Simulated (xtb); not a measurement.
# CH6GeO2 (SMILES C[O][GeH2][OH]), run twice

Aim: energy and forces of CH6GeO2 at GFN1-xTB (ALPB benzene).

The results are computed with xtb 6.7.1.

9 further runs of the same task are left out: 2 that didn't finish, 7 set aside as unsound or not needed.

## Step 1: The structure to begin with

CH6GeO2: 10 atoms, total charge 0, spin state singlet. As SMILES, `C[O][GeH2][OH]`.

Bond lengths: C1–O2 1.407 Å, O2–Ge3 1.776 Å, Ge3–O4 1.764 Å, C1–H5 1.207 Å, C1–H6 1.092 Å, C1–H7 1.099 Å, Ge3–H8 1.545 Å, Ge3–H9 1.534 Å, O4–H10 0.960 Å. Some angles: C1–O2–Ge3 119.4°, O2–Ge3–O4 105.5°, O2–C1–H5 112.0°, O2–C1–H6 108.1°, O2–C1–H7 112.4°, O2–Ge3–H8 107.2°, O2–Ge3–H9 112.1°, O4–Ge3–H8 112.5°, O4–Ge3–H9 105.5°, Ge3–O4–H10 112.2°.

## Step 2: Try one

Contents of struc.xyz:

```xyz
10
start
C     -0.529046     1.519394    -0.010899
O     -0.018746     0.409194    -0.707799
Ge     0.280254    -1.106406     0.167401
O      1.358854    -2.043006    -0.868199
H     -1.692800     1.377500     0.277400
H     -0.446746     2.394494    -0.659699
H      0.029654     1.727494     0.912001
H      0.932654    -0.733206     1.516901
H     -0.991646    -1.952106     0.307501
H      2.112454    -1.528406    -1.167599
```

Started as:

```bash
$ xtb struc.xyz --grad --chrg 0 --iterations 4 --gfn 1 --alpb benzene --parallel 1 > struc.out
```

The program printed:

```text
* xtb version 6.7.1
   ID    Z sym.   atoms
    1    6 C      1
    2    8 O      2, 4
    3   32 Ge     3
    4    1 H      5-10

           -------------------------------------------------
          |                Calculation Setup                |
           -------------------------------------------------

          program call               : xtb struc.xyz --grad --chrg 0 --iterations 4 --gfn 1 --alpb benzene --parallel 1
          coordinate file            : struc.xyz
          omp threads                :                     1

           -------------------------------------------------
          |                 G F N 1 - x T B                 |
           -------------------------------------------------

[... 2 lines left out ...]
        zeta-weighting                 0.000000
[... 51 lines left out ...]
          :  -> SCF convergence          0.1000000E-05 Eh   :
          :  -> wf. convergence          0.2000000E-04 e    :
[... 11 lines left out ...]
   *** convergence criteria cannot be satisfied within 4 iterations ***
[... 1 line left out ...]
         #    Occupation            Energy/Eh            Energy/eV
      -------------------------------------------------------------
         1        2.0000           -0.7734275             -21.0460
       ...           ...                  ...                  ...
         7        2.0000           -0.5735655             -15.6075
         8        2.0000           -0.5604395             -15.2503
         9        2.0000           -0.5260888             -14.3156
[... 8 lines of this table left out ...]
        18                         -0.1503324              -4.0908
       ...                                ...                  ...
        33                          0.5148156              14.0088
      -------------------------------------------------------------
                  HL-Gap            0.2368159 Eh            6.4441 eV
             Fermi-level           -0.3411753 Eh           -9.2839 eV

 SCC (total)                   0 d,  0 h,  0 min,  0.005 sec
 SCC setup                      ...        0 min,  0.000 sec (  3.473%)
 Dispersion                     ...        0 min,  0.000 sec (  0.438%)
 classical contributions        ...        0 min,  0.000 sec (  0.168%)
 integral evaluation            ...        0 min,  0.001 sec ( 28.213%)
 iterations                     ...        0 min,  0.001 sec ( 13.009%)
 molecular gradient             ...        0 min,  0.003 sec ( 53.110%)
 printout                       ...        0 min,  0.000 sec (  1.388%)

########################################################################
[ERROR] Program stopped due to fatal error
-3- Single point calculation terminated
-2- xtb_calculator_singlepoint: Electronic structure method terminated
-1- scf: Self consistent charge iterator did not converge
########################################################################
```

Standard error:

```text
ERROR STOP
Error termination. Backtrace:
abnormal termination of xtb
```

Run time: 0.05 s. Hardware: 1 thread of Intel Xeon 6975P-C (Granite Rapids), shared host.

## Step 3: Reading the log

The iterations ended before the threshold was met.

The telling line is `1- scf: Self consistent charge iterator did not converge`. The fault: the iteration cap is too low for convergence. To mend it: iteration cap at its default in place of 4.

## Step 4: The mended input

Contents of input.inp:

```
$chrg 0
$spin 0
$end
```

Contents of struc.xyz:

```xyz
10

C     -0.52905     1.51939    -0.01090
O     -0.01875     0.40919    -0.70780
Ge     0.28025    -1.10641     0.16740
O      1.35885    -2.04301    -0.86820
H     -1.69280     1.37750     0.27740
H     -0.44675     2.39449    -0.65970
H      0.02965     1.72749     0.91200
H      0.93265    -0.73321     1.51690
H     -0.99165    -1.95211     0.30750
H      2.11245    -1.52841    -1.16760
```

Started as:

```bash
$ xtb struc.xyz --grad --alpb benzene --gfn 1 -I input.inp --parallel 1 | tee struc.out
```

The program printed:

```text
* xtb version 6.7.1
[...]
      * Solvation model:               ALPB
        Solvent                        benzene
[...]
        Solvent mass                       7.8110E+01 g/mol
[...]
          :  # basis functions                  34          :
[...]
          :  # electrons                        26          :
[...]
          :  Hamiltonian                  GFN1-xTB          :
[...]
          :  net charge                          0          :
          :  unpaired electrons                  0          :
[...]
   *** convergence criteria satisfied after 12 iterations ***
[...]
         ::                     SUMMARY                     ::
         :::::::::::::::::::::::::::::::::::::::::::::::::::::
         :: total energy             -16.434322080752 Eh    ::
         :: total w/o Gsasa/hb       -16.430748240714 Eh    ::
         :: gradient norm              0.073702004507 Eh/a0 ::
         :: HOMO-LUMO gap              6.404599602963 eV    ::
         ::.................................................::
         :: SCC energy               -16.518811753701 Eh    ::
         :: -> electrostatic           0.105684441011 Eh    ::
         :: -> Gsolv                  -0.010822843143 Eh    ::
         ::    -> Gelec               -0.007249003104 Eh    ::
         ::    -> Gsasa               -0.008629998216 Eh    ::
         ::    -> Ghb                  0.000000000000 Eh    ::
         ::    -> Gshift               0.005056158178 Eh    ::
         :: repulsion energy           0.086972242086 Eh    ::
         :: dispersion energy         -0.002482569137 Eh    ::
         :: halogen bond corr.         0.000000000000 Eh    ::
[...]
        13        2.0000           -0.4582702             -12.4702 (HOMO)
        14                         -0.2229055              -6.0656 (LUMO)
[...]
     #   Z sym  total        # sym  WBO       # sym  WBO       # sym  WBO
 ---------------------------------------------------------------------------
     1   6 C    3.923 --     6 H    0.984     7 H    0.974     5 H    0.959
                             2 O    0.956
     2   8 O    2.160 --     3 Ge   1.048     1 C    0.956
     3  32 Ge   4.096 --     4 O    1.164     2 O    1.048     9 H    0.897
                             8 H    0.891
     4   8 O    2.114 --     3 Ge   1.164    10 H    0.848
     5   1 H    1.008 --     1 C    0.959
     6   1 H    1.020 --     1 C    0.984
     7   1 H    1.011 --     1 C    0.974
     8   1 H    1.001 --     3 Ge   0.891
     9   1 H    1.002 --     3 Ge   0.897
    10   1 H    0.873 --     4 O    0.848
 ---------------------------------------------------------------------------
[...]
          | TOTAL ENERGY              -16.434322080752 Eh   |
          | GRADIENT NORM               0.073702004507 Eh/α |
          | HOMO-LUMO GAP               6.404599602963 eV   |
           -------------------------------------------------
[...]
```

Standard error:

```text
normal termination of xtb
```

It took 0.029 s on 1 thread of Intel Xeon 6975P-C (Granite Rapids), shared host.

## Step 5: What came out

At GFN1-xTB (ALPB benzene):

| quantity | value |
| --- | --- |
| total energy | -16.43432 Eh |
| dipole moment | 3.21 D |
| HOMO energy | -12.47 eV |
| LUMO energy | -6.07 eV |
| HOMO–LUMO gap | 6.40 eV |
| dispersion energy | -6.52 kJ/mol |
| solvent term in the energy | -28.4 kJ/mol |
| largest force on an atom | 2.398 eV/Å |
